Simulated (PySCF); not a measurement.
# C2H9NSi: core binding energies at several levels of theory, part 2 of 3

PySCF 2.14.0. Atoms count from 0. The steps go on from the part before.

## (6) Core holes by ΔSCF: PBE, X2C

The job: settings as JSON, then the geometry in Å.

```
{"job": {"kind": "xps", "xc": "PBE"}, "charge": 0, "multiplicity": 1}
C      1.786830     0.693172     0.339349
N      0.961675    -0.472125     0.541465
Si    -0.571698    -0.728629    -0.230065
C     -1.804685     0.591388     0.272757
H      1.154949     1.588391     0.222977
H      2.436270     0.883305     1.210904
H      2.438692     0.641876    -0.555805
H      1.487426    -1.305472     0.780035
H     -1.021519    -2.085971     0.209381
H     -0.504500    -0.736687    -1.735156
H     -1.907338     0.633444     1.367730
H     -2.793106     0.380707    -0.165119
H     -1.493648     1.587262    -0.080715
```

With the program's defaults for keys left out, this is: delta-SCF UKS PBE, pcX-2 on the ionised atom, pcseg-1 elsewhere, spin-free X2C.

The log of the run:

```text
ground state, core basis on atom 0 (C), 136 functions
  cycle   1  E = -426.05402629  |g| = 5.75e-01
  cycle   2  E = -425.88421679  |g| = 9.97e-01
  cycle   3  E = -426.13554390  |g| = 1.27e-01
  cycle   4  E = -426.13896712  |g| = 5.02e-02
  cycle   5  E = -426.13955642  |g| = 7.46e-03
  cycle   6  E = -426.13957113  |g| = 1.29e-03
  cycle   7  E = -426.13957096  |g| = 5.34e-04
  cycle   8  E = -426.13957175  |g| = 1.51e-04
  E(ground) = -426.13947596 Eh
hole in C 1s of atom 0
  cycle   1  E = -414.91027878  |g| = 1.52e+00
  cycle   2  E = -413.60194402  |g| = 2.20e+00
  cycle   3  E = -415.38655586  |g| = 3.79e-01
  cycle   4  E = -415.42829002  |g| = 2.52e-01
  cycle   5  E = -415.45373370  |g| = 8.33e-02
  cycle   6  E = -415.45665679  |g| = 1.17e-02
  cycle   7  E = -415.45674014  |g| = 2.36e-03
  cycle   8  E = -415.45674519  |g| = 6.51e-04
  cycle   9  E = -415.45674462  |g| = 3.22e-04
  E(ion) = -415.45675994 Eh   <S^2> = 0.7609   hole on atom = 1.000   binding energy = 290.692 eV
ground state, core basis on atom 1 (N), 136 functions
  cycle   1  E = -426.15287548  |g| = 9.06e-02
  cycle   2  E = -426.15271001  |g| = 3.39e-02
  cycle   3  E = -426.15236416  |g| = 5.33e-02
  cycle   4  E = -426.15294532  |g| = 2.90e-03
  cycle   5  E = -426.15294841  |g| = 5.80e-04
  cycle   6  E = -426.15294849  |g| = 1.18e-04
  E(ground) = -426.15287988 Eh
hole in N 1s of atom 1
  cycle   1  E = -410.62358507  |g| = 1.89e+00
  cycle   2  E = -409.61443541  |g| = 2.34e+00
  cycle   3  E = -411.26436115  |g| = 4.04e-01
  cycle   4  E = -411.31688814  |g| = 1.35e-01
  cycle   5  E = -411.32418064  |g| = 5.80e-02
  cycle   6  E = -411.32592497  |g| = 7.86e-03
  cycle   7  E = -411.32595680  |g| = 2.15e-03
  cycle   8  E = -411.32595920  |g| = 4.98e-04
  E(ion) = -411.32593067 Eh   <S^2> = 0.7585   hole on atom = 1.000   binding energy = 403.462 eV
ground state, core basis on atom 2 (Si), 147 functions
  cycle   1  E = -426.21115626  |g| = 2.69e-01
  cycle   2  E = -426.21109150  |g| = 5.43e-02
  cycle   3  E = -426.21080587  |g| = 5.81e-02
  cycle   4  E = -426.21140649  |g| = 1.87e-02
  cycle   5  E = -426.21148158  |g| = 2.21e-03
  cycle   6  E = -426.21148191  |g| = 3.09e-04
  E(ground) = -426.21136059 Eh
hole in Si 1s of atom 2
  cycle   1  E = -357.39834358  |g| = 4.42e+00
  cycle   2  E = -357.26236165  |g| = 2.38e+00
  cycle   3  E = -357.99436957  |g| = 9.23e-01
  cycle   4  E = -358.37796600  |g| = 4.58e-01
  cycle   5  E = -358.45392383  |g| = 2.31e-01
  cycle   6  E = -358.47999317  |g| = 3.45e-02
  cycle   7  E = -358.48034632  |g| = 1.95e-02
  cycle   8  E = -358.48054959  |g| = 2.58e-03
  cycle   9  E = -358.48055338  |g| = 7.43e-04
  cycle  10  E = -358.48055250  |g| = 3.01e-04
  E(ion) = -358.48047035 Eh   <S^2> = 0.7514   hole on atom = 1.000   binding energy = 1843.051 eV
hole in Si 2p of atom 2
  cycle   1  E = -421.98594665  |g| = 1.23e+00
  cycle   2  E = -421.73363580  |g| = 1.26e+00
  cycle   3  E = -422.25297152  |g| = 3.29e-01
  cycle   4  E = -422.29945231  |g| = 1.75e-01
  cycle   5  E = -422.31129527  |g| = 6.41e-02
  cycle   6  E = -422.31332873  |g| = 1.48e-02
  cycle   7  E = -422.31344087  |g| = 2.50e-03
  cycle   8  E = -422.31344360  |g| = 7.53e-04
  cycle   9  E = -422.31344336  |g| = 2.38e-04
  E(ion) = -422.31335203 Eh   <S^2> = 0.7516   hole on atom = 1.002   binding energy = 106.070 eV
  2p3/2 = 105.839 eV   2p1/2 = 106.463 eV
ground state, core basis on atom 3 (C), 136 functions
  cycle   1  E = -426.13934164  |g| = 7.41e-02
  cycle   2  E = -426.13923668  |g| = 3.04e-02
  cycle   3  E = -426.13918020  |g| = 3.53e-02
  cycle   4  E = -426.13947436  |g| = 7.04e-03
  cycle   5  E = -426.13948862  |g| = 9.68e-04
  cycle   6  E = -426.13948730  |g| = 2.46e-04
  E(ground) = -426.13947034 Eh
hole in C 1s of atom 3
  cycle   1  E = -414.95031343  |g| = 1.52e+00
  cycle   2  E = -413.82929364  |g| = 2.07e+00
  cycle   3  E = -415.40809733  |g| = 4.67e-01
  cycle   4  E = -415.42045787  |g| = 4.37e-01
  cycle   5  E = -415.50701474  |g| = 7.61e-02
  cycle   6  E = -415.50971417  |g| = 8.22e-03
  cycle   7  E = -415.50974158  |g| = 4.76e-03
  cycle   8  E = -415.50975281  |g| = 1.17e-03
  cycle   9  E = -415.50975402  |g| = 3.07e-04
  E(ion) = -415.50963621 Eh   <S^2> = 0.7604   hole on atom = 1.000   binding energy = 289.253 eV
```

Run time: 30 s. Hardware: 1 thread of Arm Neoverse N1, shared host; peak memory 0.54 GiB.

The holes in one table. −ε is the ground-state orbital energy:

```
       hole  stands for                  environment  ΔSCF (eV; 2p as the shell's mean)  −ε (eV)   ⟨S²⟩
  C1s on C0          C0    methyl carbon bonded to N                             290.69    269.7  0.761
  N1s on N1          N1  nitrogen bonded to C, Si, H                             403.46    380.2  0.759
Si1s on Si2         Si2  silicon bonded to C, N, 2 H                            1843.05   1783.2  0.751
Si2p on Si2         Si2  silicon bonded to C, N, 2 H                             106.05     93.7  0.752
  C1s on C3          C3   methyl carbon bonded to Si                             289.25    268.6  0.760
```

With the spin-orbit splitting: Si2 2p3/2 105.84, 2p1/2 106.46 eV. The table gives each 2p level as the mean over the whole 2p shell (two parts 2p3/2, one part 2p1/2), which differs a little from the single hole in the log.

## (7) Core holes by ΔSCF: HF, X2C

The job, as its differences from that of step 6:

```diff
@@ -1,2 +1,2 @@
-{"job": {"kind": "xps", "xc": "PBE"}, "charge": 0, "multiplicity": 1}
+{"job": {"kind": "xps", "xc": "HF"}, "charge": 0, "multiplicity": 1}
 C      1.786830     0.693172     0.339349
```

Method: delta-SCF UKS HF, pcX-2 on the ionised atom, pcseg-1 elsewhere, spin-free X2C.

The log of the run:

```text
ground state, core basis on atom 0 (C), 136 functions
  cycle   1  E = -424.90617208  |g| = 3.37e-01
  cycle   2  E = -424.94555780  |g| = 9.81e-02
  cycle   3  E = -424.94861997  |g| = 4.23e-02
  cycle   4  E = -424.94908941  |g| = 6.24e-03
  cycle   5  E = -424.94910273  |g| = 2.05e-03
  cycle   6  E = -424.94910439  |g| = 4.87e-04
  E(ground) = -424.94910439 Eh
hole in C 1s of atom 0
  cycle   1  E = -413.69139530  |g| = 1.49e+00
  cycle   2  E = -414.04856983  |g| = 7.50e-01
  cycle   3  E = -414.23002042  |g| = 1.06e-01
  cycle   4  E = -414.23471129  |g| = 2.43e-02
  cycle   5  E = -414.23529624  |g| = 1.63e-02
  cycle   6  E = -414.23574610  |g| = 9.27e-03
  cycle   7  E = -414.23597967  |g| = 2.53e-03
  cycle   8  E = -414.23599497  |g| = 5.76e-04
  cycle   9  E = -414.23599551  |g| = 1.95e-04
  E(ion) = -414.23599551 Eh   <S^2> = 0.7897   hole on atom = 1.000   binding energy = 291.519 eV
ground state, core basis on atom 1 (N), 136 functions
  cycle   1  E = -424.96498894  |g| = 3.23e-02
  cycle   2  E = -424.96509419  |g| = 5.50e-03
  cycle   3  E = -424.96510007  |g| = 2.83e-03
  cycle   4  E = -424.96510174  |g| = 3.91e-04
  E(ground) = -424.96510174 Eh
hole in N 1s of atom 1
  cycle   1  E = -409.42651172  |g| = 1.85e+00
  cycle   2  E = -409.83933838  |g| = 1.03e+00
  cycle   3  E = -410.12071695  |g| = 1.12e-01
  cycle   4  E = -410.12504995  |g| = 2.13e-02
  cycle   5  E = -410.12552888  |g| = 1.18e-02
  cycle   6  E = -410.12573310  |g| = 4.99e-03
  cycle   7  E = -410.12577454  |g| = 1.46e-03
  cycle   8  E = -410.12577784  |g| = 4.50e-04
  E(ion) = -410.12577784 Eh   <S^2> = 0.7759   hole on atom = 1.000   binding energy = 403.799 eV
ground state, core basis on atom 2 (Si), 147 functions
  cycle   1  E = -425.02299521  |g| = 7.52e-02
  cycle   2  E = -425.02326771  |g| = 1.23e-02
  cycle   3  E = -425.02329068  |g| = 5.99e-03
  cycle   4  E = -425.02329861  |g| = 8.94e-04
  cycle   5  E = -425.02329897  |g| = 2.44e-04
  E(ground) = -425.02329897 Eh
hole in Si 1s of atom 2
  cycle   1  E = -356.09007378  |g| = 4.32e+00
  cycle   2  E = -357.02843876  |g| = 1.01e+00
  cycle   3  E = -357.13126307  |g| = 9.73e-02
  cycle   4  E = -357.13427625  |g| = 2.82e-02
  cycle   5  E = -357.13466003  |g| = 7.54e-03
  cycle   6  E = -357.13470733  |g| = 3.19e-03
  cycle   7  E = -357.13472277  |g| = 1.56e-03
  cycle   8  E = -357.13472874  |g| = 7.14e-04
  cycle   9  E = -357.13473003  |g| = 3.12e-04
  E(ion) = -357.13473003 Eh   <S^2> = 0.7543   hole on atom = 1.000   binding energy = 1847.342 eV
hole in Si 2p of atom 2
  cycle   1  E = -420.80328346  |g| = 1.21e+00
  cycle   2  E = -421.08490704  |g| = 4.04e-01
  cycle   3  E = -421.11815997  |g| = 3.70e-02
  cycle   4  E = -421.11889015  |g| = 1.60e-02
  cycle   5  E = -421.11908458  |g| = 6.96e-03
  cycle   6  E = -421.11915314  |g| = 3.78e-03
  cycle   7  E = -421.11918478  |g| = 1.69e-03
  cycle   8  E = -421.11919247  |g| = 5.95e-04
  cycle   9  E = -421.11919321  |g| = 2.18e-04
  E(ion) = -421.11919321 Eh   <S^2> = 0.7603   hole on atom = 1.002   binding energy = 106.236 eV
  2p3/2 = 106.026 eV   2p1/2 = 106.620 eV
ground state, core basis on atom 3 (C), 136 functions
  cycle   1  E = -424.94953568  |g| = 2.54e-02
  cycle   2  E = -424.94961611  |g| = 3.71e-03
  cycle   3  E = -424.94962095  |g| = 1.52e-03
  cycle   4  E = -424.94962164  |g| = 4.22e-04
  E(ground) = -424.94962164 Eh
hole in C 1s of atom 3
  cycle   1  E = -413.74148976  |g| = 1.49e+00
  cycle   2  E = -414.10842580  |g| = 7.48e-01
  cycle   3  E = -414.29179529  |g| = 9.57e-02
  cycle   4  E = -414.29562652  |g| = 2.02e-02
  cycle   5  E = -414.29614703  |g| = 1.34e-02
  cycle   6  E = -414.29644569  |g| = 7.09e-03
  cycle   7  E = -414.29656320  |g| = 1.82e-03
  cycle   8  E = -414.29657031  |g| = 4.16e-04
  E(ion) = -414.29657031 Eh   <S^2> = 0.7834   hole on atom = 1.000   binding energy = 289.884 eV
```

Wall time 25 s (1 thread of Arm Neoverse N1, shared host); peak memory 0.54 GiB.

Binding energies by hole, beside the orbital energy of the ground state; the difference holds orbital relaxation and, for a density functional, its self-interaction error:

| hole | stands for | environment | ΔSCF (eV; 2p as the shell's mean) | −ε (eV) | ⟨S²⟩ |
| --- | --- | --- | --- | --- | --- |
| C1s on C0 | C0 | methyl carbon bonded to N | 291.52 | 306.3 | 0.790 |
| N1s on N1 | N1 | nitrogen bonded to C, Si, H | 403.80 | 422.8 | 0.776 |
| Si1s on Si2 | Si2 | silicon bonded to C, N, 2 H | 1847.34 | 1875.8 | 0.754 |
| Si2p on Si2 | Si2 | silicon bonded to C, N, 2 H | 106.22 | 114.8 | 0.760 |
| C1s on C3 | C3 | methyl carbon bonded to Si | 289.88 | 305.0 | 0.783 |

With the spin-orbit splitting: Si2 2p3/2 106.03, 2p1/2 106.62 eV. The table gives each 2p level as the mean over the whole 2p shell (two parts 2p3/2, one part 2p1/2), which differs a little from the single hole in the log.

## (8) Core holes by ΔSCF: SCAN, X2C

The job, as its differences from that of step 7:

```diff
@@ -1,2 +1,2 @@
-{"job": {"kind": "xps", "xc": "HF"}, "charge": 0, "multiplicity": 1}
+{"job": {"kind": "xps", "basis": "pcX-1"}, "charge": 0, "multiplicity": 1}
 C      1.786830     0.693172     0.339349
```

Level: delta-SCF UKS SCAN, pcX-1 on the ionised atom, pcseg-1 elsewhere, spin-free X2C.

The log of the run:

```text
ground state, core basis on atom 0 (C), 115 functions
  cycle   1  E = -426.30714096  |g| = 5.54e-01
  cycle   2  E = -426.21672682  |g| = 8.03e-01
  cycle   3  E = -426.38151404  |g| = 9.40e-02
  cycle   4  E = -426.38342577  |g| = 3.76e-02
  cycle   5  E = -426.38378112  |g| = 7.26e-03
  cycle   6  E = -426.38379440  |g| = 8.70e-04
  cycle   7  E = -426.38379589  |g| = 3.43e-04
  E(ground) = -426.42242219 Eh
hole in C 1s of atom 0
  cycle   1  E = -415.12009593  |g| = 1.50e+00
  cycle   2  E = -414.41212861  |g| = 1.82e+00
  cycle   3  E = -415.62382692  |g| = 3.26e-01
  cycle   4  E = -415.66550757  |g| = 7.84e-02
  cycle   5  E = -415.66751363  |g| = 5.02e-02
  cycle   6  E = -415.66860007  |g| = 1.04e-02
  cycle   7  E = -415.66866593  |g| = 3.62e-03
  cycle   8  E = -415.66868270  |g| = 1.67e-03
  cycle   9  E = -415.66868437  |g| = 9.72e-04
  cycle  10  E = -415.66868600  |g| = 3.19e-04
  E(ion) = -415.70602865 Eh   <S^2> = 0.7705   hole on atom = 1.000   binding energy = 291.608 eV
ground state, core basis on atom 1 (N), 115 functions
  cycle   1  E = -426.38420092  |g| = 5.12e-02
  cycle   2  E = -426.38363536  |g| = 7.13e-02
  cycle   3  E = -426.38470666  |g| = 7.86e-03
  cycle   4  E = -426.38471471  |g| = 5.22e-03
  cycle   5  E = -426.38471996  |g| = 3.41e-04
  E(ground) = -426.42161885 Eh
hole in N 1s of atom 1
  cycle   1  E = -410.82803115  |g| = 1.86e+00
  cycle   2  E = -410.19353505  |g| = 2.05e+00
  cycle   3  E = -411.47605474  |g| = 3.89e-01
  cycle   4  E = -411.52443640  |g| = 8.30e-02
  cycle   5  E = -411.52707161  |g| = 4.00e-02
  cycle   6  E = -411.52793641  |g| = 7.70e-03
  cycle   7  E = -411.52796818  |g| = 1.93e-03
  cycle   8  E = -411.52797055  |g| = 8.15e-04
  cycle   9  E = -411.52797162  |g| = 3.58e-04
  E(ion) = -411.56388718 Eh   <S^2> = 0.7642   hole on atom = 1.000   binding energy = 404.299 eV
ground state, core basis on atom 2 (Si), 127 functions
  cycle   1  E = -426.48277867  |g| = 1.85e-01
  cycle   2  E = -426.48237297  |g| = 6.41e-02
  cycle   3  E = -426.48193610  |g| = 7.34e-02
  cycle   4  E = -426.48315288  |g| = 7.49e-03
  cycle   5  E = -426.48316087  |g| = 7.76e-04
  cycle   6  E = -426.48316094  |g| = 1.47e-04
  E(ground) = -426.48003289 Eh
hole in Si 1s of atom 2
  cycle   1  E = -357.56587291  |g| = 4.35e+00
  cycle   2  E = -357.79050201  |g| = 2.06e+00
  cycle   3  E = -358.34926434  |g| = 6.87e-01
  cycle   4  E = -358.57029950  |g| = 3.02e-01
  cycle   5  E = -358.60819340  |g| = 1.27e-01
  cycle   6  E = -358.61614642  |g| = 2.49e-02
  cycle   7  E = -358.61636632  |g| = 1.18e-02
  cycle   8  E = -358.61644163  |g| = 2.77e-03
  cycle   9  E = -358.61644544  |g| = 6.24e-04
  cycle  10  E = -358.61644660  |g| = 1.68e-04
  E(ion) = -358.62215744 Eh   <S^2> = 0.7521   hole on atom = 1.000   binding energy = 1846.507 eV
hole in Si 2p of atom 2
  cycle   1  E = -422.22247926  |g| = 1.23e+00
  cycle   2  E = -422.15167436  |g| = 1.04e+00
  cycle   3  E = -422.50505581  |g| = 2.48e-01
  cycle   4  E = -422.53345868  |g| = 1.15e-01
  cycle   5  E = -422.53883563  |g| = 4.31e-02
  cycle   6  E = -422.53977687  |g| = 8.35e-03
  cycle   7  E = -422.53980826  |g| = 3.19e-03
  cycle   8  E = -422.53981294  |g| = 6.09e-04
  cycle   9  E = -422.53981413  |g| = 1.98e-04
  E(ion) = -422.54860953 Eh   <S^2> = 0.7514   hole on atom = 1.003   binding energy = 106.979 eV
  2p3/2 = 106.748 eV   2p1/2 = 107.369 eV
ground state, core basis on atom 3 (C), 115 functions
  cycle   1  E = -426.38292182  |g| = 4.47e-02
  cycle   2  E = -426.38276894  |g| = 4.89e-02
  cycle   3  E = -426.38340613  |g| = 6.91e-03
  cycle   4  E = -426.38341674  |g| = 2.60e-03
  cycle   5  E = -426.38342032  |g| = 2.65e-04
  E(ground) = -426.42264486 Eh
hole in C 1s of atom 3
  cycle   1  E = -415.16325279  |g| = 1.50e+00
  cycle   2  E = -414.60938858  |g| = 1.70e+00
  cycle   3  E = -415.67674276  |g| = 3.39e-01
  cycle   4  E = -415.70616358  |g| = 1.96e-01
  cycle   5  E = -415.72355659  |g| = 4.85e-02
  cycle   6  E = -415.72464449  |g| = 5.34e-03
  cycle   7  E = -415.72466456  |g| = 2.41e-03
  cycle   8  E = -415.72466895  |g| = 1.01e-03
  cycle   9  E = -415.72467013  |g| = 5.43e-04
  cycle  10  E = -415.72467076  |g| = 1.70e-04
  E(ion) = -415.76294622 Eh   <S^2> = 0.7667   hole on atom = 1.000   binding energy = 290.065 eV
```

Wall time 38 s (1 thread of Arm Neoverse N1, shared host); peak memory 0.54 GiB.

The holes in one table. −ε is the ground-state orbital energy:

```
       hole  stands for                  environment  ΔSCF (eV; 2p as the shell's mean)  −ε (eV)   ⟨S²⟩
  C1s on C0          C0    methyl carbon bonded to N                             291.61    274.1  0.771
  N1s on N1          N1  nitrogen bonded to C, Si, H                             404.30    385.2  0.764
Si1s on Si2         Si2  silicon bonded to C, N, 2 H                            1846.51   1793.1  0.752
Si2p on Si2         Si2  silicon bonded to C, N, 2 H                             106.96     96.0  0.751
  C1s on C3          C3   methyl carbon bonded to Si                             290.07    272.9  0.767
```

With the spin-orbit splitting: Si2 2p3/2 106.75, 2p1/2 107.37 eV. The table gives each 2p level as the mean over the whole 2p shell (two parts 2p3/2, one part 2p1/2), which differs a little from the single hole in the log.

## (9) Core-electron binding energies: SCAN, X2C

The job, as its differences from that of step 8:

```diff
@@ -1,2 +1,2 @@
-{"job": {"kind": "xps", "basis": "pcX-1"}, "charge": 0, "multiplicity": 1}
+{"job": {"kind": "xps", "basis": "def2-TZVP"}, "charge": 0, "multiplicity": 1}
 C      1.786830     0.693172     0.339349
```

With the program's defaults for keys left out, this is: delta-SCF UKS SCAN, def2-TZVP on the ionised atom, pcseg-1 elsewhere, spin-free X2C.

The log of the run:

```text
ground state, core basis on atom 0 (C), 122 functions
  cycle   1  E = -426.32327823  |g| = 5.62e-01
  cycle   2  E = -426.22574959  |g| = 8.25e-01
  cycle   3  E = -426.39991929  |g| = 9.93e-02
  cycle   4  E = -426.40214101  |g| = 3.74e-02
  cycle   5  E = -426.40249276  |g| = 7.46e-03
  cycle   6  E = -426.40250857  |g| = 1.04e-03
  cycle   7  E = -426.40250861  |g| = 5.17e-04
  cycle   8  E = -426.40250831  |g| = 1.64e-04
  E(ground) = -426.44146475 Eh
hole in C 1s of atom 0
  cycle   1  E = -415.13820415  |g| = 1.46e+00
  cycle   2  E = -414.47136906  |g| = 1.68e+00
  cycle   3  E = -415.61504755  |g| = 3.61e-01
  cycle   4  E = -415.67177052  |g| = 6.64e-02
  cycle   5  E = -415.67346143  |g| = 3.99e-02
  cycle   6  E = -415.67414735  |g| = 1.18e-02
  cycle   7  E = -415.67423114  |g| = 3.81e-03
  cycle   8  E = -415.67424834  |g| = 2.02e-03
  cycle   9  E = -415.67425089  |g| = 1.02e-03
  cycle  10  E = -415.67425197  |g| = 3.78e-04
  E(ion) = -415.71159192 Eh   <S^2> = 0.7695   hole on atom = 1.000   binding energy = 291.975 eV
ground state, core basis on atom 1 (N), 122 functions
  cycle   1  E = -426.41549658  |g| = 2.27e-02
  cycle   2  E = -426.41545658  |g| = 2.63e-02
  cycle   3  E = -426.41560221  |g| = 5.31e-03
  cycle   4  E = -426.41560986  |g| = 2.47e-03
  cycle   5  E = -426.41560852  |g| = 5.56e-04
  cycle   6  E = -426.41560873  |g| = 8.31e-05
  E(ground) = -426.45315468 Eh
hole in N 1s of atom 1
  cycle   1  E = -410.85351333  |g| = 1.81e+00
  cycle   2  E = -410.24547028  |g| = 1.88e+00
  cycle   3  E = -411.46470458  |g| = 4.43e-01
  cycle   4  E = -411.53553720  |g| = 8.27e-02
  cycle   5  E = -411.53834503  |g| = 3.90e-02
  cycle   6  E = -411.53916032  |g| = 6.37e-03
  cycle   7  E = -411.53918309  |g| = 2.08e-03
  cycle   8  E = -411.53918620  |g| = 7.51e-04
  cycle   9  E = -411.53918646  |g| = 3.33e-04
  E(ion) = -411.57524227 Eh   <S^2> = 0.7637   hole on atom = 1.000   binding energy = 404.849 eV
ground state, core basis on atom 2 (Si), 124 functions
  cycle   1  E = -426.43365155  |g| = 4.75e-02
  cycle   2  E = -426.43368013  |g| = 3.69e-02
  cycle   3  E = -426.43389721  |g| = 5.50e-03
  cycle   4  E = -426.43390655  |g| = 1.33e-03
  cycle   5  E = -426.43390454  |g| = 6.43e-04
  cycle   6  E = -426.43390489  |g| = 1.59e-04
  E(ground) = -426.43172794 Eh
hole in Si 1s of atom 2
  cycle   1  E = -357.49928911  |g| = 2.95e+00
  cycle   2  E = -357.63117575  |g| = 1.67e+00
  cycle   3  E = -358.19891302  |g| = 6.11e-01
  cycle   4  E = -358.40916826  |g| = 2.13e-01
  cycle   5  E = -358.42497905  |g| = 1.09e-01
  cycle   6  E = -358.43109982  |g| = 1.39e-02
  cycle   7  E = -358.43117691  |g| = 6.82e-03
  cycle   8  E = -358.43120132  |g| = 1.41e-03
  cycle   9  E = -358.43120235  |g| = 4.12e-04
  E(ion) = -358.43742347 Eh   <S^2> = 0.7518   hole on atom = 1.000   binding energy = 1850.219 eV
hole in Si 2p of atom 2
  cycle   1  E = -422.17490485  |g| = 1.18e+00
  cycle   2  E = -422.07184322  |g| = 1.00e+00
  cycle   3  E = -422.44154454  |g| = 2.87e-01
  cycle   4  E = -422.48302792  |g| = 1.13e-01
  cycle   5  E = -422.48825688  |g| = 4.12e-02
  cycle   6  E = -422.48911170  |g| = 9.03e-03
  cycle   7  E = -422.48915339  |g| = 2.28e-03
  cycle   8  E = -422.48915634  |g| = 6.38e-04
  cycle   9  E = -422.48915604  |g| = 1.85e-04
  E(ion) = -422.49984090 Eh   <S^2> = 0.7515   hole on atom = 1.003   binding energy = 106.992 eV
  2p3/2 = 106.765 eV   2p1/2 = 107.377 eV
ground state, core basis on atom 3 (C), 122 functions
  cycle   1  E = -426.40232481  |g| = 2.35e-02
  cycle   2  E = -426.40231222  |g| = 2.29e-02
  cycle   3  E = -426.40245019  |g| = 4.76e-03
  cycle   4  E = -426.40245578  |g| = 1.32e-03
  cycle   5  E = -426.40245489  |g| = 2.38e-04
  E(ground) = -426.44183283 Eh
hole in C 1s of atom 3
  cycle   1  E = -415.18057589  |g| = 1.46e+00
  cycle   2  E = -414.66398486  |g| = 1.56e+00
  cycle   3  E = -415.66285691  |g| = 3.78e-01
  cycle   4  E = -415.70984779  |g| = 1.96e-01
  cycle   5  E = -415.72752454  |g| = 4.18e-02
  cycle   6  E = -415.72836879  |g| = 6.14e-03
  cycle   7  E = -415.72839523  |g| = 2.30e-03
  cycle   8  E = -415.72839875  |g| = 1.06e-03
  cycle   9  E = -415.72839945  |g| = 4.81e-04
  E(ion) = -415.76663451 Eh   <S^2> = 0.7654   hole on atom = 1.000   binding energy = 290.487 eV
```

Wall time 42 s (1 thread of Arm Neoverse N1, shared host); peak memory 0.54 GiB.

Binding energies by hole, beside the orbital energy of the ground state; the difference holds orbital relaxation and, for a density functional, its self-interaction error:

| hole | stands for | environment | ΔSCF (eV; 2p as the shell's mean) | −ε (eV) | ⟨S²⟩ |
| --- | --- | --- | --- | --- | --- |
| C1s on C0 | C0 | methyl carbon bonded to N | 291.97 | 274.1 | 0.769 |
| N1s on N1 | N1 | nitrogen bonded to C, Si, H | 404.85 | 385.3 | 0.764 |
| Si1s on Si2 | Si2 | silicon bonded to C, N, 2 H | 1850.22 | 1794.0 | 0.752 |
| Si2p on Si2 | Si2 | silicon bonded to C, N, 2 H | 106.97 | 95.9 | 0.752 |
| C1s on C3 | C3 | methyl carbon bonded to Si | 290.49 | 273.0 | 0.765 |

With the spin-orbit splitting: Si2 2p3/2 106.77, 2p1/2 107.38 eV. The table gives each 2p level as the mean over the whole 2p shell (two parts 2p3/2, one part 2p1/2), which differs a little from the single hole in the log.

(Continued in part 3 of 3.)
